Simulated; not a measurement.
# C₆H₉NO: geometry at several levels, part 2 of 2

Aim: geometry at several levels, for C₆H₉NO, with the cost of each level.

Gaussian bases. The steps go on from the part before.

### 5 Relaxation, LDA/def2-SVP

input.yaml reads:

```yaml
crystal:
  periodic: [false, false, false]
  atoms:
    - { symbol: "N", position_ang: [2.52769289, -0.65838701, 0.1787562] }
    - { symbol: C, position_ang: [1.19314899, -0.40814241, 0.03870904] }
    - { symbol: C, position_ang: [0.64900709, 0.85275487, 0.1442339] }
    - { symbol: C, position_ang: [-0.77330336, 1.12744657, -0.02573648] }
    - { symbol: O, position_ang: [-1.24932101, 2.26210444, 0.05795306] }
    - { symbol: C, position_ang: [-1.66547984, -0.0780157, -0.3564971] }
    - { symbol: C, position_ang: [-1.12136034, -1.39291755, 0.2022045] }
    - { symbol: C, position_ang: [0.3260057, -1.61425247, -0.24394832] }
    - { symbol: H, position_ang: [3.19281927, 0.11245617, 0.21902839] }
    - { symbol: H, position_ang: [2.89984585, -1.584146, -0.02193999] }
    - { symbol: H, position_ang: [1.28813621, 1.72603694, 0.35263757] }
    - { symbol: H, position_ang: [-2.68346583, 0.15159207, 0.01536122] }
    - { symbol: H, position_ang: [-1.74209559, -0.13677179, -1.46653178] }
    - { symbol: H, position_ang: [-1.1537573, -1.36240347, 1.31286305] }
    - { symbol: H, position_ang: [-1.74989235, -2.25149785, -0.11218348] }
    - { symbol: H, position_ang: [0.763662, -2.50609886, 0.25509484] }
    - { symbol: H, position_ang: [0.36024762, -1.82375794, -1.33834463] }
basis:
  gaussian: { orbitals: def2-SVP }
hamiltonian:
  xc: lda
relax:
  f_tol: 0.004
  max_steps: 150
```

Command:

```bash
$ dft run input.yaml --threads 4 --pin off --max-ram 10240MiB --backend cpu --events-out ev --progress --plain --runs-dir out
```

Log:

```text
Warning: RAYON_NUM_THREADS=4 ignored (pool sized by the plan → 4); use --threads N
The last accepted step is kept in <dir> (removed where the run ends without a failure and the disk answers)
Engine: dft, x86_64-unknown-linux-gnu
Functional definition: SPW92
  exchange = slater_x
  correlation = pw_c
1785 factors; their error is unknown
mean field evaluation 1: about -9796.3353 eV, gradient 8.4e1 eV
mean field evaluation 2: about -9746.8540 eV, gradient 1.6e2 eV
mean field evaluation 4: about -9813.0651 eV, gradient 1.1e1 eV
mean field evaluation 8: about -9813.3408 eV, gradient 4.0e-1 eV
mean field evaluation 16: about -9813.2386 eV, gradient 1.8e-2 eV
mean field -9813.23859172 eV, -360.6298665935 hartree, gradient 3.3e-5 eV, S^2 0.000000; 0 other end points of the search recorded, 0 dependent functions left out
the calculation of the forces begins
reference -9813.23862451 eV, -360.6298677987 hartree; 30, 30 occupied and 127, 127 virtual orbitals, 1785 factors
relax step   1: F+E_penalty+E_count = -9813.23859172 eV  Δ(F+E_penalty+E_count) = +0.000e0 eV  max|allowed force component| = 7.425e-1 eV/Å  Δτ_max = 0.0000 Å  (34 SCF iters, accepted)
these checks for a lower state are left out or cut short: starts, cluster_reference, orbital_swaps, neighbouring_geometries, increment
1785 factors; their error is unknown
mean field -9813.27069787 eV, -360.6310464730 hartree, gradient 2.3e-5 eV, S^2 0.000000; 0 other end points of the search recorded, 0 dependent functions left out
the calculation of the forces begins
reference -9813.27073055 eV, -360.6310476739 hartree; 30, 30 occupied and 127, 127 virtual orbitals, 1785 factors
relax step   2: F+E_penalty+E_count = -9813.27069787 eV  Δ(F+E_penalty+E_count) = -3.211e-2 eV  max|allowed force component| = 2.280e-1 eV/Å  Δτ_max = 0.0222 Å  (34 SCF iters, accepted)
these checks for a lower state are left out or cut short: starts, cluster_reference, orbital_swaps, neighbouring_geometries, increment
1785 factors; their error is unknown
mean field evaluation 32: about -9813.3771 eV, gradient 6.2e-3 eV
mean field -9813.27597948 eV, -360.6312405686 hartree, gradient 2.3e-5 eV, S^2 0.000000; 0 other end points of the search recorded, 0 dependent functions left out
the calculation of the forces begins
reference -9813.27601209 eV, -360.6312417667 hartree; 30, 30 occupied and 127, 127 virtual orbitals, 1785 factors
relax step   3: F+E_penalty+E_count = -9813.27597948 eV  Δ(F+E_penalty+E_count) = -5.282e-3 eV  max|allowed force component| = 7.240e-2 eV/Å  Δτ_max = 0.0154 Å  (34 SCF iters, accepted)
these checks for a lower state are left out or cut short: starts, cluster_reference, orbital_swaps, neighbouring_geometries, increment
1785 factors; their error is unknown
mean field -9813.27411426 eV, -360.6311720231 hartree, gradient 2.3e-5 eV, S^2 0.000000; 0 other end points of the search recorded, 0 dependent functions left out
the calculation of the forces begins
reference -9813.27414683 eV, -360.6311732200 hartree; 30, 30 occupied and 127, 127 virtual orbitals, 1785 factors
relax step   4: F+E_penalty+E_count = -9813.27411426 eV  Δ(F+E_penalty+E_count) = +1.865e-3 eV  max|allowed force component| = 2.861e-1 eV/Å  Δτ_max = 0.0209 Å  (32 SCF iters, rejected (line search))
these checks for a lower state are left out or cut short: starts, cluster_reference, orbital_swaps, neighbouring_geometries, increment
1785 factors; their error is unknown
mean field -9813.27692316 eV, -360.6312752482 hartree, gradient 2.3e-5 eV, S^2 0.000000; 0 other end points of the search recorded, 0 dependent functions left out
the calculation of the forces begins
reference -9813.27695575 eV, -360.6312764459 hartree; 30, 30 occupied and 127, 127 virtual orbitals, 1785 factors
relax step   5: F+E_penalty+E_count = -9813.27692316 eV  Δ(F+E_penalty+E_count) = -9.437e-4 eV  max|allowed force component| = 4.645e-2 eV/Å  Δτ_max = 0.0099 Å  (34 SCF iters, accepted)
these checks for a lower state are left out or cut short: starts, cluster_reference, orbital_swaps, neighbouring_geometries, increment
1785 factors; their error is unknown
mean field -9813.27886448 eV, -360.6313465903 hartree, gradient 2.3e-5 eV, S^2 0.000000; 0 other end points of the search recorded, 0 dependent functions left out
the calculation of the forces begins
reference -9813.27889709 eV, -360.6313477886 hartree; 30, 30 occupied and 127, 127 virtual orbitals, 1785 factors
relax step   6: F+E_penalty+E_count = -9813.27886448 eV  Δ(F+E_penalty+E_count) = -1.941e-3 eV  max|allowed force component| = 4.238e-2 eV/Å  Δτ_max = 0.0905 Å  (32 SCF iters, accepted)
these checks for a lower state are left out or cut short: starts, cluster_reference, orbital_swaps, neighbouring_geometries, increment
1785 factors; their error is unknown
mean field evaluation 64: about -9813.2793 eV, gradient 2.3e-5 eV
mean field -9813.27928552 eV, -360.6313620631 hartree, gradient 2.3e-5 eV, S^2 0.000000; 0 other end points of the search recorded, 0 dependent functions left out
the calculation of the forces begins
reference -9813.27931810 eV, -360.6313632607 hartree; 30, 30 occupied and 127, 127 virtual orbitals, 1785 factors
relax step   7: F+E_penalty+E_count = -9813.27928552 eV  Δ(F+E_penalty+E_count) = -4.210e-4 eV  max|allowed force component| = 6.049e-2 eV/Å  Δτ_max = 0.0189 Å  (34 SCF iters, accepted)
these checks for a lower state are left out or cut short: starts, cluster_reference, orbital_swaps, neighbouring_geometries, increment
1785 factors; their error is unknown
mean field -9813.27928960 eV, -360.6313622131 hartree, gradient 2.3e-5 eV, S^2 0.000000; 0 other end points of the search recorded, 0 dependent functions left out
the calculation of the forces begins
reference -9813.27932219 eV, -360.6313634107 hartree; 30, 30 occupied and 127, 127 virtual orbitals, 1785 factors
relax step   8: F+E_penalty+E_count = -9813.27928960 eV  Δ(F+E_penalty+E_count) = -4.081e-6 eV  max|allowed force component| = 5.602e-2 eV/Å  Δτ_max = 0.0014 Å  (35 SCF iters, accepted)
these checks for a lower state are left out or cut short: starts, cluster_reference, orbital_swaps, neighbouring_geometries, increment
1785 factors; their error is unknown
mean field -9813.27920862 eV, -360.6313592371 hartree, gradient 2.3e-5 eV, S^2 0.000000; 0 other end points of the search recorded, 0 dependent functions left out
the calculation of the forces begins
reference -9813.27924122 eV, -360.6313604351 hartree; 30, 30 occupied and 127, 127 virtual orbitals, 1785 factors
relax step   9: F+E_penalty+E_count = -9813.27920862 eV  Δ(F+E_penalty+E_count) = +8.098e-5 eV  max|allowed force component| = 1.330e-1 eV/Å  Δτ_max = 0.0070 Å  (35 SCF iters, rejected (line search))
these checks for a lower state are left out or cut short: starts, cluster_reference, orbital_swaps, neighbouring_geometries, increment
1785 factors; their error is unknown
mean field -9813.27939053 eV, -360.6313659224 hartree, gradient 2.3e-5 eV, S^2 0.000000; 0 other end points of the search recorded, 0 dependent functions left out
the calculation of the forces begins
reference -9813.27942313 eV, -360.6313671202 hartree; 30, 30 occupied and 127, 127 virtual orbitals, 1785 factors
relax step  10: F+E_penalty+E_count = -9813.27939053 eV  Δ(F+E_penalty+E_count) = -1.009e-4 eV  max|allowed force component| = 6.437e-3 eV/Å  Δτ_max = 0.0034 Å  (35 SCF iters, accepted)
these checks for a lower state are left out or cut short: starts, cluster_reference, orbital_swaps, neighbouring_geometries, increment
1785 factors; their error is unknown
mean field -9813.27939236 eV, -360.6313659896 hartree, gradient 2.3e-5 eV, S^2 0.000000; 0 other end points of the search recorded, 0 dependent functions left out
the calculation of the forces begins
reference -9813.27942495 eV, -360.6313671874 hartree; 30, 30 occupied and 127, 127 virtual orbitals, 1785 factors
relax step  11: F+E_penalty+E_count = -9813.27939236 eV  Δ(F+E_penalty+E_count) = -1.829e-6 eV  max|allowed force component| = 1.336e-2 eV/Å  Δτ_max = 0.0086 Å  (34 SCF iters, accepted)
these checks for a lower state are left out or cut short: starts, cluster_reference, orbital_swaps, neighbouring_geometries, increment
1785 factors; their error is unknown
mean field evaluation 96: about -9813.2790 eV, gradient 4.4e-1 eV
mean field -9813.27942032 eV, -360.6313670170 hartree, gradient 2.3e-5 eV, S^2 0.000000; 0 other end points of the search recorded, 0 dependent functions left out
the calculation of the forces begins
reference -9813.27945291 eV, -360.6313682147 hartree; 30, 30 occupied and 127, 127 virtual orbitals, 1785 factors
relax step  12: F+E_penalty+E_count = -9813.27942032 eV  Δ(F+E_penalty+E_count) = -2.796e-5 eV  max|allowed force component| = 1.927e-3 eV/Å  Δτ_max = 0.0027 Å  (35 SCF iters, accepted)
1785 factors; their error is unknown
mean field evaluation 128: about -9813.2794 eV, gradient 7.8e-5 eV
mean field -9813.27942032 eV, -360.6313670170 hartree, gradient 2.3e-5 eV, S^2 0.000000; 1 other end points of the search recorded, 0 dependent functions left out
the calculation of the forces begins
reference -9813.27945291 eV, -360.6313682147 hartree; 30, 30 occupied and 127, 127 virtual orbitals, 1785 factors
Total energy: -9813.27945291 eV, -360.6313682147 hartree
Atom 0 at     2.508473    -0.650125     0.091754 Å, force    -0.000052    -0.000647    -0.000353 eV/Å
Atom 1 at     1.182848    -0.410720     0.016812 Å, force     0.001465     0.000955    -0.001927 eV/Å
Atom 2 at     0.638575     0.839994     0.143564 Å, force     0.001679    -0.000762    -0.000343 eV/Å
Atom 3 at    -0.770818     1.109691    -0.020892 Å, force    -0.001599    -0.000982    -0.000551 eV/Å
Atom 4 at    -1.248737     2.234209     0.069339 Å, force    -0.000141    -0.001318     0.000401 eV/Å
Atom 5 at    -1.645811    -0.084402    -0.351647 Å, force    -0.000166     0.001250     0.001783 eV/Å
Atom 6 at    -1.103936    -1.380971     0.205830 Å, force    -0.001061     0.000323     0.000848 eV/Å
Atom 7 at     0.319822    -1.600276    -0.257748 Å, force    -0.000190    -0.000268    -0.000185 eV/Å
Atom 8 at     3.166837     0.115787     0.244032 Å, force    -0.000458     0.000006     0.000488 eV/Å
Atom 9 at     2.868737    -1.604358     0.076507 Å, force    -0.000608     0.000720     0.000572 eV/Å
Atom 10 at     1.277150     1.717374     0.353483 Å, force    -0.000698     0.000753     0.000389 eV/Å
Atom 11 at    -2.669222     0.152370     0.008280 Å, force     0.001886     0.000824    -0.001160 eV/Å
Atom 12 at    -1.710174    -0.143439    -1.465698 Å, force    -0.000411    -0.000349     0.000118 eV/Å
Atom 13 at    -1.117040    -1.335659     1.319420 Å, force    -0.000318     0.000120    -0.000299 eV/Å
Atom 14 at    -1.740820    -2.244365    -0.085728 Å, force     0.000797    -0.000028    -0.000053 eV/Å
Atom 15 at     0.768592    -2.501123     0.222294 Å, force    -0.000072    -0.001305     0.000578 eV/Å
Atom 16 at     0.337415    -1.797989    -1.357942 Å, force    -0.000053     0.000707    -0.000306 eV/Å
Dipole moment:     0.853871    -0.992991    -0.048242 e Å
```

Run time: 10 s. Hardware: 4 threads of Intel Xeon 6975P-C (Granite Rapids), shared host; peak memory 0.24 GiB.

Step by step:

| step | E - E(step 1) (eV) | largest force component (eV/Å) |
| --- | --- | --- |
| 1 | 0.0000 | 0.7425 |
| 2 | -0.0321 | 0.2280 |
| 3 | -0.0374 | 0.0724 |
| 4 | -0.0355 | 0.2861 |
| 5 | -0.0383 | 0.0464 |
| 6 | -0.0403 | 0.0424 |
| 7 | -0.0407 | 0.0605 |
| 8 | -0.0407 | 0.0560 |
| 9 | -0.0406 | 0.1330 |
| 10 | -0.0408 | 0.0064 |
| 11 | -0.0408 | 0.0134 |
| 12 | -0.0408 | 0.0019 |

Step 1 is the start. Steps 4, 9 were tried and not accepted.

Before: Bond lengths (14 of 17 bonds, heavy atoms first): N1–C2 1.365 Å, C2–C3 1.377 Å, C3–C4 1.459 Å, C4–O5 1.233 Å, C4–C6 1.536 Å, C6–C7 1.529 Å, C2–C8 1.512 Å, C7–C8 1.531 Å, N1–H9 1.019 Å, N1–H10 1.018 Å, C3–H11 1.102 Å, C6–H12 1.108 Å, C6–H13 1.114 Å, C7–H14 1.112 Å. Angles (14 of 30 angles, heavy atoms first): N1–C2–C3 123.1°, N1–C2–C8 115.7°, C3–C2–C8 121.2°, C2–C3–C4 123.3°, C3–C4–O5 122.8°, C3–C4–C6 116.3°, O5–C4–C6 120.8°, C4–C6–C7 112.9°, C6–C7–C8 110.8°, C2–C8–C7 111.9°, C2–N1–H9 120.2°, C2–N1–H10 120.3°, C2–C3–H11 120.7°, C4–C3–H11 116.0°.

After: Bond lengths (14 of 17 bonds, heavy atoms first): N1–C2 1.349 Å, C2–C3 1.370 Å, C3–C4 1.444 Å, C4–O5 1.225 Å, C4–C6 1.517 Å, C6–C7 1.512 Å, C2–C8 1.495 Å, C7–C8 1.513 Å, N1–H9 1.021 Å, N1–H10 1.020 Å, C3–H11 1.105 Å, C6–H12 1.110 Å, C6–H13 1.117 Å, C7–H14 1.115 Å. Angles (14 of 30 angles, heavy atoms first): N1–C2–C3 123.2°, N1–C2–C8 115.9°, C3–C2–C8 120.9°, C2–C3–C4 123.2°, C3–C4–O5 122.9°, C3–C4–C6 116.1°, O5–C4–C6 120.9°, C4–C6–C7 112.8°, C6–C7–C8 110.4°, C2–C8–C7 111.8°, C2–N1–H9 120.6°, C2–N1–H10 120.8°, C2–C3–H11 120.8°, C4–C3–H11 115.9°.

### 6 Relaxation, PBE-D4/def2-SVP

Changes to input.yaml since step 5:

```diff
@@ -23,3 +23,4 @@
 hamiltonian:
-  xc: lda
+  xc: pbe
+  dispersion: d4
 relax:
```

Command:

```bash
$ dft run input.yaml --threads 4 --pin off --max-ram 10240MiB --backend cpu --events-out ev --progress --plain --runs-dir out
```

Log, cut to the lines that bear on the results:

```text
Warning: RAYON_NUM_THREADS=4 ignored (pool sized by the plan → 4); use --threads N
[...]
[... 1 set-up line as earlier in the session ...]
[...]
1785 factors; their error is unknown
[...]
mean field -9886.54102206 eV, -363.3236812226 hartree, gradient 4.6e-5 eV, S^2 0.000000; 0 other end points of the search recorded, 0 dependent functions left out
[...]
reference -9886.54105712 eV, -363.3236825110 hartree; 30, 30 occupied and 127, 127 virtual orbitals, 1785 factors
relax step   1: F+E_penalty+E_count = -9886.96515496 eV  Δ(F+E_penalty+E_count) = +0.000e0 eV  max|allowed force component| = 2.950e-2 eV/Å  Δτ_max = 0.0000 Å  (33 SCF iters, accepted)
[...]
relax step   5: F+E_penalty+E_count = -9886.96582349 eV  Δ(F+E_penalty+E_count) = -1.487e-4 eV  max|allowed force component| = 2.207e-2 eV/Å  Δτ_max = 0.0082 Å  (35 SCF iters, accepted)
[...]
Atom 7 at     0.324423    -1.614703    -0.265431 Å, force     0.000390    -0.000587    -0.000218 eV/Å
Atom 8 at     3.182375     0.114990     0.263947 Å, force    -0.000156    -0.000026     0.000140 eV/Å
Atom 9 at     2.889935    -1.594299     0.145808 Å, force     0.000052     0.000020     0.000051 eV/Å
Atom 10 at     1.293292     1.722886     0.332895 Å, force     0.000049    -0.000076    -0.000545 eV/Å
Atom 11 at    -2.683914     0.149801     0.029848 Å, force    -0.000077     0.000048    -0.000025 eV/Å
Atom 12 at    -1.750583    -0.131519    -1.459137 Å, force     0.000054     0.000193     0.000128 eV/Å
Atom 13 at    -1.135115    -1.362589     1.312074 Å, force     0.000001    -0.000036     0.000096 eV/Å
Atom 14 at    -1.749665    -2.250664    -0.105421 Å, force     0.000149     0.000171     0.000248 eV/Å
Atom 15 at     0.767866    -2.508458     0.226385 Å, force    -0.000013    -0.000125    -0.000261 eV/Å
Atom 16 at     0.345914    -1.826168    -1.359543 Å, force    -0.000092     0.000109     0.000118 eV/Å
Dipole moment:     0.808823    -0.967847    -0.000877 e Å
```

Wall time 20 s (4 threads of Intel Xeon 6975P-C (Granite Rapids), shared host); peak memory 0.25 GiB.

Relaxation path:

```
step  energy from step 1 (eV)  largest force component (eV/Å)
   1                   0.0000                          0.0295
   2                  -0.0002                          0.0252
   3                  -0.0004                          0.0364
   4                  -0.0005                          0.0301
   5                  -0.0007                          0.0221
   6                  -0.0008                          0.2052
   7                  -0.0011                          0.0683
   8                  -0.0012                          0.0703
   9                   0.0067                          0.6960
  10                  -0.0023                          0.0529
  11                   0.0052                          0.5771
  12                  -0.0030                          0.0394
  13                  -0.0032                          0.0087
  14                  -0.0032                          0.0056
  15                  -0.0032                          0.0135
  16                  -0.0032                          0.0023
```

Step 1 is the start. Steps 9, 11, 15 were tried and not accepted.

Before: Bond lengths (14 of 17 bonds, heavy atoms first): N1–C2 1.365 Å, C2–C3 1.377 Å, C3–C4 1.459 Å, C4–O5 1.233 Å, C4–C6 1.536 Å, C6–C7 1.529 Å, C2–C8 1.512 Å, C7–C8 1.531 Å, N1–H9 1.019 Å, N1–H10 1.018 Å, C3–H11 1.102 Å, C6–H12 1.108 Å, C6–H13 1.114 Å, C7–H14 1.112 Å. Angles (14 of 30 angles, heavy atoms first): N1–C2–C3 123.1°, N1–C2–C8 115.7°, C3–C2–C8 121.2°, C2–C3–C4 123.3°, C3–C4–O5 122.8°, C3–C4–C6 116.3°, O5–C4–C6 120.8°, C4–C6–C7 112.9°, C6–C7–C8 110.8°, C2–C8–C7 111.9°, C2–N1–H9 120.2°, C2–N1–H10 120.3°, C2–C3–H11 120.7°, C4–C3–H11 116.0°.

After: Bond lengths (14 of 17 bonds, heavy atoms first): N1–C2 1.365 Å, C2–C3 1.378 Å, C3–C4 1.459 Å, C4–O5 1.233 Å, C4–C6 1.535 Å, C6–C7 1.529 Å, C2–C8 1.512 Å, C7–C8 1.531 Å, N1–H9 1.019 Å, N1–H10 1.018 Å, C3–H11 1.102 Å, C6–H12 1.108 Å, C6–H13 1.114 Å, C7–H14 1.112 Å. Angles (14 of 30 angles, heavy atoms first): N1–C2–C3 123.0°, N1–C2–C8 115.8°, C3–C2–C8 121.2°, C2–C3–C4 123.3°, C3–C4–O5 122.8°, C3–C4–C6 116.3°, O5–C4–C6 120.9°, C4–C6–C7 112.8°, C6–C7–C8 110.8°, C2–C8–C7 111.9°, C2–N1–H9 119.9°, C2–N1–H10 120.3°, C2–C3–H11 120.6°, C4–C3–H11 116.0°.

### 7 The levels compared

```tsv
level	N1–C2 (Å)	C2–C3 (Å)	C2–C8 (Å)	rotational constants (MHz)	dipole (D)	CPU time
HF/STO-3G	1.4381	1.3232	1.5308	3255.3, 1759.4, 1190.9	3.25	22 s
HF/6-31G*	1.3705	1.3419	1.5098	3349.3, 1815.5, 1224.3	5.83	61 s
LDA/def2-SVP	1.3492	1.3699	1.4951	3374.6, 1803.9, 1223.7	6.29	36 s
PBE-D4/def2-SVP	1.3651	1.3777	1.5120	3300, 1774.7, 1200.2	6.06	72 s
```

Constants are for the commonest isotopes at the equilibrium geometry; times are CPU times of the relaxations.

### 8 What came out

The summary covers parts 1 to 2.

```
                quantity    value
N1–C2 at PBE-D4/def2-SVP  1.365 Å
C2–C3 at PBE-D4/def2-SVP  1.378 Å
C2–C8 at PBE-D4/def2-SVP  1.512 Å
```

**Reading.** The N1–C2 distance spreads over 0.089 Å, from LDA/def2-SVP (shortest) to HF/STO-3G.
